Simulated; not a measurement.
# Sr2Tb: one candidate of a structure search

Where does this trial cell of Sr2Tb go when cell and atoms are let free?

Method: DFT PBE, scalar-relativistic, plane waves, PAW; 4f electrons in the core of a trivalent norm-conserving potential.

**1. The system as given**

Symmetry: Fm-3m, No. 225, cubic system. The conventional cell has a = 6.676 Å, b = 6.676 Å, c = 6.676 Å, α = 90.00°, β = 90.00°, γ = 90.00°. Sr (site symmetry -43m) is surrounded by 4 Tb at 2.89 Å. Tb (site symmetry m-3m) is surrounded by 8 Sr at 2.89 Å.

As a file:

```cif
data_structure
_symmetry_space_group_name_H-M 'Fm-3m'
_symmetry_Int_Tables_number 225
_cell_length_a 6.6761
_cell_length_b 6.6761
_cell_length_c 6.6761
_cell_angle_alpha 90.000
_cell_angle_beta 90.000
_cell_angle_gamma 90.000
_cell_volume 297.56
loop_
_atom_site_label
_atom_site_type_symbol
_atom_site_symmetry_multiplicity
_atom_site_Wyckoff_symbol
_atom_site_fract_x
_atom_site_fract_y
_atom_site_fract_z
_atom_site_occupancy
Sr1 Sr 8 c 0.25000 0.75000 0.75000 1
Tb1 Tb 4 a 0.00000 0.00000 0.00000 1
```

The cell is invented: species swapped into a database cell of HoH2 (Fm-3m, No. 225), with Tb on the Ho sites and Sr on the H sites. The dimensions are guesses.

**2. Probe: one point on a coarse mesh**

Contents of input.yaml:

```yaml
crystal:
  lattice:
    - [0.0, 3.33805913, 3.33805913]
    - [3.33805913, 0.0, 3.33805913]
    - [3.33805913, 3.33805913, 0.0]
  atoms:
    - { symbol: Sr, position: [0.25, 0.25, 0.25] }
    - { symbol: Sr, position: [0.75, 0.75, 0.75] }
    - { symbol: Tb, position: [0.0, 0.0, 0.0] }
basis:
  ecutwfc: 690
kpoints:
  mp_grid: { grid: [4, 4, 4] }
hamiltonian:
  xc: pbe
  pseudopotentials:
    kind: paw
    paw: { Tb: "pseudopotentials/pbe/nc/lanthanide_3plus/Tb.nc.paw" }
scf:
  occupations: { method: gaussian, width: 0.1 }
  lower_state_search: "off"
output:
  forces: true
  stress: true
  eigenvalues: true
```

Launch:

```console
$ dft run input.yaml --threads 1 --pin off --max-ram 2560MiB --backend cpu --events-out ev --progress --plain --runs-dir out
```

Standard output, cut to the lines that bear on the results:

```text
Warning: RAYON_NUM_THREADS=1 ignored (pool sized by the plan → 1); use --threads N
Tb: read from a norm-conserving record beside PAW files; such a site has no one-centre terms, and under a hybrid no exact exchange with its core (scaled_semilocal), whatever hamiltonian.pseudopotentials.frozen_core_exchange says
[...]
Pseudopotentials: kind: paw
Pseudopotential: Sr, paw, valence charge 10, recommended cutoff 420 eV (normal), Sr.paw
Pseudopotential: Tb, nc, valence charge 11, recommended cutoff 680.284656 eV (normal), <dir>
Functional definition: PBE
[...]
Crystal: 3 atoms, lattice volume = 74.390 Å³
Basis set: ecut = 690 eV, 3119 PW (Γ), exchange–correlation on 90×90×90 points (8 copies of the dense FFT grid, shifted against one another)
Bands: 20, of which v1, the nominal top of the filled ones, is band 16 counted from 1 (15 counted from 0)
Symmetry: 48 space group operations
Space group: Fm-3m (ITA 225), of the structure as read, at distance tolerance 4.2e-5 Å
k-points: 8 of 64
[...]
SCF iter   1: F=—  HF=-8242.250516 eV  |F-HF|=—  |Δ(HF+E_count)|=         —  Δρ=2.96e-2  dr2=6.93e-1  ethr=3.10e-3  ⟨swp⟩=8.1  Hψ=1019  notcnv=0
[...]
SCF iter   7: F=-8242.021905 eV  HF=-8242.021905 eV  |F-HF|=2.62e-8  |Δ(HF+E_count)|=   4.28e-7  Δρ=9.91e-6  dr2=5.73e-8  ethr=3.23e-10  ⟨swp⟩=8.2  Hψ=1150  notcnv=0
[...]
SCF converged after 7 iterations
Free energy (F): -8242.021905 eV
[...]
E sigma→0 (E₀):  -8242.003164 eV
Entropy (-TS):   -0.037483 eV (-12.494 meV/atom)
Fermi energy:    12.929489 eV
[...]
--- Forces (eV/Å), atoms counted from 1 ---
  atom   1  Sr     0.00000000    -0.00000000     0.00000000
  atom   2  Sr    -0.00000000    -0.00000000    -0.00000000
  atom   3  Tb    -0.00000000     0.00000000    -0.00000000
[...]
--- Stress (GPa, compression-positive) ---
       26.115550      -0.000000      -0.000000
       -0.000000      26.115550       0.000000
        0.000000       0.000000      26.115550
  P = ⅓ Tr σ = 26.1156 GPa (261.156 kbar)
--- Band table (eV; the first three rows and the last of 8) ---
  k-point 0: bands = ["-32.9561", "-22.4715", "-22.1794", "-10.0663", "-10.0663", "-10.0663", "-5.0501", "-5.0501", "-5.0501", "-4.0295", "-4.0295", "-4.0295", "9.1862", "11.2411", "11.2411", "13.9444", "13.9444", "13.9444", "14.7710", "14.7710"]
[...]
```

Wall time 2.4 s (1 thread of Intel Xeon at 2.70GHz, shared host); peak memory 0.36 GiB.

The probe gives pressure 26.1 GPa, largest force 0.00 eV/Å, gap on this mesh none (metal). A cheap, loose relaxation comes first.

**3. Rough relaxation on the coarse mesh**

Changes to input.yaml since step 2:

```diff
@@ -25 +25,6 @@
   eigenvalues: true
+relax:
+  adjacent_minimum: "off"
+  f_tol: 0.04
+  max_steps: 70
+  cell: { stress_tol: 0.4 }
```

Launch:

```console
$ dft run input.yaml --threads 1 --pin off --max-ram 2560MiB --backend cpu --events-out ev --progress --plain --runs-dir out
```

Standard output:

```text
Warning: RAYON_NUM_THREADS=1 ignored (pool sized by the plan → 1); use --threads N
Tb: read from a norm-conserving record beside PAW files; such a site has no one-centre terms, and under a hybrid no exact exchange with its core (scaled_semilocal), whatever hamiltonian.pseudopotentials.frozen_core_exchange says
Engine: dft, x86_64-unknown-linux-gnu
Pseudopotentials: kind: paw
Pseudopotential: Sr, paw, valence charge 10, recommended cutoff 420 eV (normal), Sr.paw
Pseudopotential: Tb, nc, valence charge 11, recommended cutoff 680.284656 eV (normal), <dir>
Functional definition: PBE
  parameter kappa = 0.804
  parameter beta = 0.06672455060314922
  exchange = pbe_x(kappa = kappa, mu = beta*pi^2/3)
  correlation = pbe_c(beta = beta)
Crystal: 3 atoms, lattice volume = 74.390 Å³
Basis set: ecut = 690 eV, 3119 PW (Γ), exchange–correlation on 90×90×90 points (8 copies of the dense FFT grid, shifted against one another)
Bands: 20, of which v1, the nominal top of the filled ones, is band 16 counted from 1 (15 counted from 0)
Symmetry: 48 space group operations
Space group: Fm-3m (ITA 225), of the structure as read, at distance tolerance 4.2e-5 Å
k-points: 8 of 64
Non-local potential: Sr, projectors of the file, l = 0: 3, l = 1: 2, l = 2: 2
Non-local potential: Tb, projectors of the file, l = 0: 2, l = 1: 2, l = 2: 2, l = 3: 1
PAW form: soft (Blöchl's): semilocal exchange-correlation on the pseudo side does not see the compensation charge
PAW one-centre angular grid: Sr, 110 points (default); XC on 64 Gauss nodes
Initial density: superposition of atomic densities (chi_scale 0.1, normalization cell)
Initial wavefunctions: pseudopotential atomic-orbital guess
Functional: x = pbe(κ = 0.804, μ = 0.2195149727645171), c = pbe(β = 0.06672455060314922)
SCF iter   1: F=—  HF=-8242.250516 eV  |F-HF|=—  |Δ(HF+E_count)|=         —  Δρ=2.96e-2  dr2=6.93e-1  ethr=3.10e-3  ⟨swp⟩=8.1  Hψ=1019  notcnv=0
preconditioner: auto → Kerker (q_TF=auto, 2.358 Å⁻¹)  [metal: Δε(μ)=0.042 eV  Ē_g=12.325 eV  σ=0.100 eV  W_gap=0.23  n_scr=14 (ndim 8)  ℏωp=18.8 eV  f_vac=0.000  D(μ)=7.84/eV (n_scr^D=112)]
SCF iter   2: F=—  HF=-8242.092346 eV  |F-HF|=—  |Δ(HF+E_count)|=   1.58e-1  Δρ=1.58e-2  dr2=2.10e-1  ethr=2.24e-3  ⟨swp⟩=2.1  Hψ=249  notcnv=0  defer=1
SCF iter   3: F=—  HF=-8242.022318 eV  |F-HF|=—  |Δ(HF+E_count)|=   7.00e-2  Δρ=2.37e-3  dr2=5.54e-3  ethr=6.76e-4  ⟨swp⟩=3.0  Hψ=291  notcnv=0  defer=1
SCF iter   4: F=—  HF=-8242.021884 eV  |F-HF|=—  |Δ(HF+E_count)|=   4.34e-4  Δρ=6.70e-4  dr2=5.93e-4  ethr=1.79e-5  ⟨swp⟩=3.1  Hψ=269  notcnv=0  defer=1
SCF iter   5: F=—  HF=-8242.021843 eV  |F-HF|=—  |Δ(HF+E_count)|=   4.07e-5  Δρ=2.35e-4  dr2=8.61e-5  ethr=1.91e-6  ⟨swp⟩=2.4  Hψ=251  notcnv=0  defer=1
SCF iter   6: F=—  HF=-8242.021905 eV  |F-HF|=—  |Δ(HF+E_count)|=   6.16e-5  Δρ=5.50e-5  dr2=2.76e-6  ethr=2.78e-7  ⟨swp⟩=2.0  Hψ=189  notcnv=0  defer=2
SCF iter   7: F=-8242.021905 eV  HF=-8242.021905 eV  |F-HF|=2.62e-8  |Δ(HF+E_count)|=   4.28e-7  Δρ=9.91e-6  dr2=5.73e-8  ethr=3.23e-10  ⟨swp⟩=8.2  Hψ=1150  notcnv=0
SCF 1 converged in 7 iterations: F = -8242.021905 eV  dr2 = 5.73e-8
relax step   1: F+E_penalty+E_count = -8242.02190522 eV  Δ(F+E_penalty+E_count) = +0.000e0 eV  max|allowed force component| = 9.252e-18 eV/Å  Δτ_max = 0.0000 Å  P = +26.116 GPa  Ω = 74.390 Å³  (7 SCF iters, dr2 threshold 1.00e-7 eV, accepted)
Crystal: 3 atoms, lattice volume = 85.808 Å³
Basis set: ecut = 690 eV, 3527 PW (Γ), exchange–correlation on 90×90×90 points (8 copies of the dense FFT grid, shifted against one another)
Initial density: handed on by an earlier stage of this run
Initial wavefunctions: those handed on with the density
iter 1 solved again at ethr=3.52e-4 eV; its pass at ethr=3.10e-3 eV (dr2=1.09e-1 eV) is discarded
SCF iter   1: F=—  HF=-8243.625850 eV  |F-HF|=—  |Δ(HF+E_count)|=         —  Δρ=1.03e-2  dr2=1.10e-1  ethr=3.52e-4  ⟨swp⟩=1.1  Hψ=1125  notcnv=0
preconditioner: auto → Kerker (q_TF=auto, 2.302 Å⁻¹)  [metal: Δε(μ)=0.040 eV  Ē_g=2.113 eV  σ=0.100 eV  W_gap=0.22  n_scr=14 (ndim 8)  ℏωp=10.6 eV  f_vac=0.000  D(μ)=5.16/eV (n_scr^D=58)]
SCF iter   2: F=—  HF=-8243.599087 eV  |F-HF|=—  |Δ(HF+E_count)|=   2.68e-2  Δρ=5.61e-3  dr2=3.49e-2  ethr=3.52e-4  ⟨swp⟩=1.5  Hψ=182  notcnv=0
SCF iter   3: F=—  HF=-8243.587147 eV  |F-HF|=—  |Δ(HF+E_count)|=   1.19e-2  Δρ=9.75e-4  dr2=5.51e-4  ethr=1.12e-4  ⟨swp⟩=2.6  Hψ=269  notcnv=0
SCF iter   4: F=—  HF=-8243.587254 eV  |F-HF|=—  |Δ(HF+E_count)|=   1.07e-4  Δρ=2.33e-4  dr2=6.53e-5  ethr=1.78e-6  ⟨swp⟩=2.4  Hψ=277  notcnv=0
SCF iter   5: F=—  HF=-8243.587341 eV  |F-HF|=—  |Δ(HF+E_count)|=   8.64e-5  Δρ=6.78e-5  dr2=6.91e-6  ethr=2.10e-7  ⟨swp⟩=2.2  Hψ=247  notcnv=0
SCF iter   6: F=—  HF=-8243.587341 eV  |F-HF|=—  |Δ(HF+E_count)|=   4.71e-7  Δρ=1.83e-5  dr2=7.92e-7  ethr=2.23e-8  ⟨swp⟩=2.1  Hψ=222  notcnv=0
SCF iter   7: F=-8243.587341 eV  HF=-8243.587341 eV  |F-HF|=1.52e-8  |Δ(HF+E_count)|=   1.07e-7  Δρ=4.67e-6  dr2=3.88e-8  ethr=9.68e-10  ⟨swp⟩=7.6  Hψ=906  notcnv=0
SCF 2 converged in 7 iterations: F = -8243.587341 eV  dr2 = 3.88e-8
relax step   2: F+E_penalty+E_count = -8243.58734089 eV  Δ(F+E_penalty+E_count) = -1.565e0 eV  max|allowed force component| = 6.284e-17 eV/Å  Δτ_max = 0.0000 Å  P = +18.036 GPa  Ω = 85.808 Å³  energy of the carried Pulay correction = -2.388e-4 eV  (7 SCF iters, dr2 threshold 3.00e-7 eV, accepted)
Crystal: 3 atoms, lattice volume = 98.339 Å³
Basis set: ecut = 690 eV, 4015 PW (Γ), exchange–correlation on 90×90×90 points (8 copies of the dense FFT grid, shifted against one another)
iter 1 solved again at ethr=1.64e-4 eV; its pass at ethr=3.10e-3 eV (dr2=5.07e-2 eV) is discarded
SCF iter   1: F=—  HF=-8244.771782 eV  |F-HF|=—  |Δ(HF+E_count)|=         —  Δρ=6.40e-3  dr2=5.16e-2  ethr=1.64e-4  ⟨swp⟩=1.6  Hψ=1122  notcnv=0
preconditioner: auto → Kerker (q_TF=auto, 2.251 Å⁻¹)  [metal: Δε(μ)=0.097 eV  Ē_g=1.945 eV  σ=0.100 eV  W_gap=0.45  n_scr=14 (ndim 8)  ℏωp=9.9 eV  f_vac=0.000  D(μ)=6.65/eV (n_scr^D=64)]
SCF iter   2: F=—  HF=-8244.759207 eV  |F-HF|=—  |Δ(HF+E_count)|=   1.26e-2  Δρ=3.44e-3  dr2=1.74e-2  ethr=1.64e-4  ⟨swp⟩=1.6  Hψ=176  notcnv=0
SCF iter   3: F=—  HF=-8244.753030 eV  |F-HF|=—  |Δ(HF+E_count)|=   6.18e-3  Δρ=6.36e-4  dr2=6.66e-4  ethr=5.62e-5  ⟨swp⟩=2.2  Hψ=259  notcnv=0
SCF iter   4: F=—  HF=-8244.752972 eV  |F-HF|=—  |Δ(HF+E_count)|=   5.79e-5  Δρ=1.86e-4  dr2=8.07e-5  ethr=2.15e-6  ⟨swp⟩=2.4  Hψ=247  notcnv=0
SCF iter   5: F=—  HF=-8244.753052 eV  |F-HF|=—  |Δ(HF+E_count)|=   8.05e-5  Δρ=6.18e-5  dr2=9.01e-6  ethr=2.60e-7  ⟨swp⟩=2.0  Hψ=205  notcnv=0
SCF iter   6: F=—  HF=-8244.753051 eV  |F-HF|=—  |Δ(HF+E_count)|=   1.67e-6  Δρ=1.54e-5  dr2=3.01e-7  ethr=2.91e-8  ⟨swp⟩=2.1  Hψ=220  notcnv=0
SCF iter   7: F=-8244.753051 eV  HF=-8244.753051 eV  |F-HF|=6.83e-9  |Δ(HF+E_count)|=   7.76e-8  Δρ=2.88e-6  dr2=6.51e-9  ethr=9.68e-10  ⟨swp⟩=8.4  Hψ=937  notcnv=0
SCF 3 converged in 7 iterations: F = -8244.753051 eV  dr2 = 6.51e-9
relax step   3: F+E_penalty+E_count = -8244.75305065 eV  Δ(F+E_penalty+E_count) = -1.166e0 eV  max|allowed force component| = 4.973e-17 eV/Å  Δτ_max = 0.0000 Å  P = +11.777 GPa  Ω = 98.339 Å³  energy of the carried Pulay correction = -4.648e-4 eV  (7 SCF iters, dr2 threshold 3.00e-7 eV, accepted)
[... from here on, the SCF cycles and remarks between the steps are left out ...]
relax step   4: F+E_penalty+E_count = -8245.58022268 eV  Δ(F+E_penalty+E_count) = -8.272e-1 eV  max|allowed force component| = 2.390e-17 eV/Å  Δτ_max = 0.0000 Å  P = +7.975 GPa  Ω = 112.034 Å³  energy of the carried Pulay correction = -6.778e-4 eV  (7 SCF iters, dr2 threshold 3.00e-7 eV, accepted)
relax step   5: F+E_penalty+E_count = -8246.15186792 eV  Δ(F+E_penalty+E_count) = -5.716e-1 eV  max|allowed force component| = 1.079e-17 eV/Å  Δτ_max = 0.0000 Å  P = +4.038 GPa  Ω = 127.344 Å³  energy of the carried Pulay correction = -8.829e-4 eV  (6 SCF iters, dr2 threshold 3.00e-7 eV, accepted)
relax step   6: F+E_penalty+E_count = -8246.39018350 eV  Δ(F+E_penalty+E_count) = -2.383e-1 eV  max|allowed force component| = 1.927e-17 eV/Å  Δτ_max = 0.0000 Å  P = +0.886 GPa  Ω = 143.556 Å³  energy of the carried Pulay correction = -1.070e-3 eV  (7 SCF iters, dr2 threshold 3.00e-7 eV, accepted)
relax step   7: F+E_penalty+E_count = -8246.40668598 eV  Δ(F+E_penalty+E_count) = -1.650e-2 eV  max|allowed force component| = 3.026e-17 eV/Å  Δτ_max = 0.0000 Å  P = +0.131 GPa  Ω = 148.878 Å³  energy of the carried Pulay correction = -1.126e-3 eV  (5 SCF iters, dr2 threshold 3.00e-7 eV, accepted)
relax step   8: F+E_penalty+E_count = -8246.67767186 eV  Δ(F+E_penalty+E_count) = -2.710e-1 eV  max|allowed force component| = 2.776e-17 eV/Å  Δτ_max = 0.0000 Å  P = +1.725 GPa  Ω = 148.878 Å³  stress off target by 1.73e0 GPa  SCF on the basis re-selected at this cell (its energy is not comparable with the rows above)  (7 SCF iters)
relax step   9: F+E_penalty+E_count = -8246.77625848 eV  Δ(F+E_penalty+E_count) = -9.859e-2 eV  max|allowed force component| = 5.397e-17 eV/Å  Δτ_max = 0.0000 Å  P = +0.394 GPa  Ω = 164.204 Å³  energy of the carried Pulay correction = -3.054e-4 eV  (6 SCF iters, dr2 threshold 3.00e-7 eV, accepted)
relax step  10: F+E_penalty+E_count = -8246.78258258 eV  Δ(F+E_penalty+E_count) = -6.324e-3 eV  max|allowed force component| = 4.163e-17 eV/Å  Δτ_max = 0.0000 Å  P = +0.011 GPa  Ω = 169.367 Å³  energy of the carried Pulay correction = -4.219e-4 eV  (7 SCF iters, accepted)
iter 1 solved again at ethr=1.00e-6 eV; its pass at ethr=3.10e-3 eV (dr2=3.11e-4 eV) is discarded
SCF iter   1: F=—  HF=-8246.783714 eV  |F-HF|=—  |Δ(HF+E_count)|=         —  Δρ=8.46e-5  dr2=8.75e-7  ethr=1.00e-6  ⟨swp⟩=4.8  Hψ=1558  notcnv=0
eigensolver tolerance schedule: the retry pair's looser diagonalisation over-reported the residual by 354.44 of it (diagonalisation noise at 0.13 of the residual, at the tolerance the schedule requests for it); recorded, not acted on — ethr = c·dr2/N_el stays at c = 1.0e-1
preconditioner: auto → Kerker (q_TF=auto, 2.056 Å⁻¹)  [metal: Δε(μ)=0.063 eV  Ē_g=1.602 eV  σ=0.100 eV  W_gap=0.32  n_scr=26 (ndim 8)  ℏωp=7.5 eV  f_vac=0.000  D(μ)=6.41/eV (n_scr^D=58)]
SCF iter   2: F=—  HF=-8246.783662 eV  |F-HF|=—  |Δ(HF+E_count)|=   5.26e-5  Δρ=4.35e-5  dr2=2.12e-7  ethr=2.82e-9  ⟨swp⟩=2.9  Hψ=350  notcnv=0
SCF iter   3: F=—  HF=-8246.783663 eV  |F-HF|=—  |Δ(HF+E_count)|=   1.06e-6  Δρ=3.14e-6  dr2=6.11e-9  ethr=6.83e-10  ⟨swp⟩=2.1  Hψ=284  notcnv=0
SCF iter   4: F=-8246.783663 eV  HF=-8246.783663 eV  |F-HF|=5.35e-10  |Δ(HF+E_count)|=   4.35e-9  Δρ=7.35e-7  dr2=9.57e-10  ethr=6.19e-12  ⟨swp⟩=6.6  Hψ=777  notcnv=0
SCF 11 converged in 4 iterations: F = -8246.783663 eV  dr2 = 9.57e-10
relax step  11: F+E_penalty+E_count = -8246.78366290 eV  Δ(F+E_penalty+E_count) = -1.080e-3 eV  max|allowed force component| = 4.472e-17 eV/Å  Δτ_max = 0.0000 Å  P = +0.028 GPa  Ω = 169.367 Å³  stress off target by 2.75e-2 GPa  SCF on the basis re-selected at this cell (its energy is not comparable with the rows above)  (4 SCF iters)
basis re-selected at this cell: Δ(F+E_penalty+E_count) = -1.080e-3 eV, ΔP = +0.016 GPa vs the last step (what re-selecting the basis moved, of the pressure what is left beyond the Pulay correction that the steps carried, after the strain that the cell walked since its last selection, with what the two solves' SCF thresholds leave and, on support functions, any second-order correction that the steps lacked; it is no measure of the basis error at this ecutwfc). This SCF's stress stands 2.75e-2 GPa from its target on what of the cell is left free (relax.cell.stress_tol is 4.00e-1 GPa) and its largest allowed force component is 4.47e-17 eV/Å (relax.f_tol is 4.00e-2 eV/Å): within both
SCF converged after 4 iterations
Free energy (F): -8246.783663 eV
Harris-Foulkes:  -8246.783663 eV  (|F-HF|=5.35e-10)
Internal energy: -8246.751626 eV  (E = F + TS)
E sigma→0 (E₀):  -8246.767645 eV
Entropy (-TS):   -0.032037 eV (-10.679 meV/atom)
Fermi energy:    4.627419 eV
--- Per-component energies (eV) ---
  E_band       = -464.784622
  E_kinetic    = 759.984916
  E_local      = -2426.262480  (includes V_loc(G=0)·N_el)
  E_nonlocal   = 437.710291
  E_hartree    = 678.568420
  E_xc         = -632.874376
  E_vxc        = -511.931528  (∫ρ·V_xc dr)
  E_paw        = -5389.464761  (= ΣΔE_a)
  E_vpaw       = -81.422355  (= ΣTr[D̂ρ^β])
  E_aug_tail   = -0.000000  (compensation charges beyond the density's cutoff)
  E_ewald      = -1674.413636
  E_smearing   = -0.032037  (= −TS)
  E_closure    = -0.000000  (closes the sum)
  Σ components = -8246.783663   (vs F -8246.783663, Δ=0.00e0)
--- Forces (eV/Å), atoms counted from 1 ---
  atom   1  Sr    -0.00000000    -0.00000000    -0.00000000
  atom   2  Sr     0.00000000     0.00000000     0.00000000
  atom   3  Tb     0.00000000    -0.00000000    -0.00000000
  max |Σ_I F_I| component: 1.85e-17 eV/Å
--- Stress (GPa, compression-positive) ---
        0.027539       0.000000       0.000000
        0.000000       0.027539       0.000000
        0.000000       0.000000       0.027539
  P = ⅓ Tr σ = 0.0275 GPa (0.275 kbar)
--- Band table (eV; the first three rows and the last of 8) ---
  k-point 0: bands = ["-42.5117", "-31.6225", "-31.6130", "-19.1793", "-19.1793", "-19.1793", "-13.6449", "-13.6449", "-13.6449", "-13.5778", "-13.5778", "-13.5778", "1.1006", "4.6004", "4.6004", "5.0020", "5.0020", "5.0020", "5.3900", "5.3900"]
  k-point 1: bands = ["-42.5117", "-31.6211", "-31.6144", "-19.1795", "-19.1795", "-19.1793", "-13.6350", "-13.6350", "-13.6343", "-13.5909", "-13.5876", "-13.5876", "1.5358", "4.5026", "4.6849", "4.6849", "4.8589", "5.0397", "5.0397", "5.5573"]
  k-point 2: bands = ["-42.5116", "-31.6178", "-31.6177", "-19.1798", "-19.1798", "-19.1793", "-13.6159", "-13.6131", "-13.6131", "-13.6118", "-13.6094", "-13.6094", "2.3346", "3.4260", "4.7236", "4.7236", "4.7245", "5.2059", "5.2059", "5.7015"]
  k-point 7: bands = ["-42.5116", "-31.6178", "-31.6178", "-19.1803", "-19.1794", "-19.1794", "-13.6584", "-13.6522", "-13.6110", "-13.6110", "-13.5707", "-13.5694", "3.0586", "3.6350", "3.6350", "4.1591", "5.2778", "5.3220", "5.3220", "5.3342"]
--- Relaxed structure (9 steps of the walk, 9 accepted, 2 SCFs on fresh bases) ---
  F+E_penalty+E_count = -8246.78366290 eV   max|allowed force component| = 4.472e-17 eV/Å   (the final SCF, on the basis selected at the relaxed cell)
  cell:  # Å, volume = 169.3668 Å³
    - [-8.598440071463612e-34, 4.391364042973443, 4.391364042973443]
    - [4.391364042973443, -1.8152263101238232e-33, 4.391364042973443]
    - [4.391364042973443, 4.391364042973443, -8.534748155100113e-34]
  atoms:
    - { symbol: Sr, position: [0.25, 0.25, 0.25] }
    - { symbol: Sr, position: [0.7499999999999999, 0.7500000000000001, 0.75] }
    - { symbol: Tb, position: [2.446762900182656e-34, -1.9509370380572655e-34, -2.404066784277414e-34] }
```

Wall time 28 s (1 thread of Intel Xeon at 2.70GHz, shared host); peak memory 0.48 GiB.

The steps of the relaxation:

| step | energy from step 1 (eV/cell) | largest force component (eV/Å) | pressure (GPa) | volume (Å³) |
| --- | --- | --- | --- | --- |
| 1 | 0.0000 | 0.0000 | 26.12 | 74.39 |
| 2 | -1.5654 | 0.0000 | 18.04 | 85.81 |
| 3 | -2.7311 | 0.0000 | 11.78 | 98.34 |
| 4 | -3.5583 | 0.0000 | 7.98 | 112.03 |
| 5 | -4.1300 | 0.0000 | 4.04 | 127.34 |
| 6 | -4.3683 | 0.0000 | 0.89 | 143.56 |
| 7 | -4.3848 | 0.0000 | 0.13 | 148.88 |
| 8 | -4.6558 | 0.0000 | 1.73 | 148.88 |
| 9 | -4.7544 | 0.0000 | 0.39 | 164.20 |
| 10 | -4.7607 | 0.0000 | 0.01 | 169.37 |
| 11 | -4.7618 | 0.0000 | 0.03 | 169.37 |

Step 1 is the start. Steps 8, 11 each repeat the geometry before them on a plane-wave basis chosen anew, so the energy can jump there without any move.

Lengths and angles in the start's conventional setting:

|  | before | after | change |
| --- | --- | --- | --- |
| a (Å) | 6.676 | 8.783 | +31.6 % |
| b (Å) | 6.676 | 8.783 | +31.6 % |
| c (Å) | 6.676 | 8.783 | +31.6 % |
| volume (Å³/atom) | 24.80 | 56.46 | +127.7 % |
| shortest distance (Å) | 2.891 | 3.803 | +31.6 % |
| space group (0.01 Å) | Fm-3m | Fm-3m | same |

Forces and stress were held to the start's 48 operations: a distortion of lower symmetry was not tested.

(Continued in part 2 of 2.)
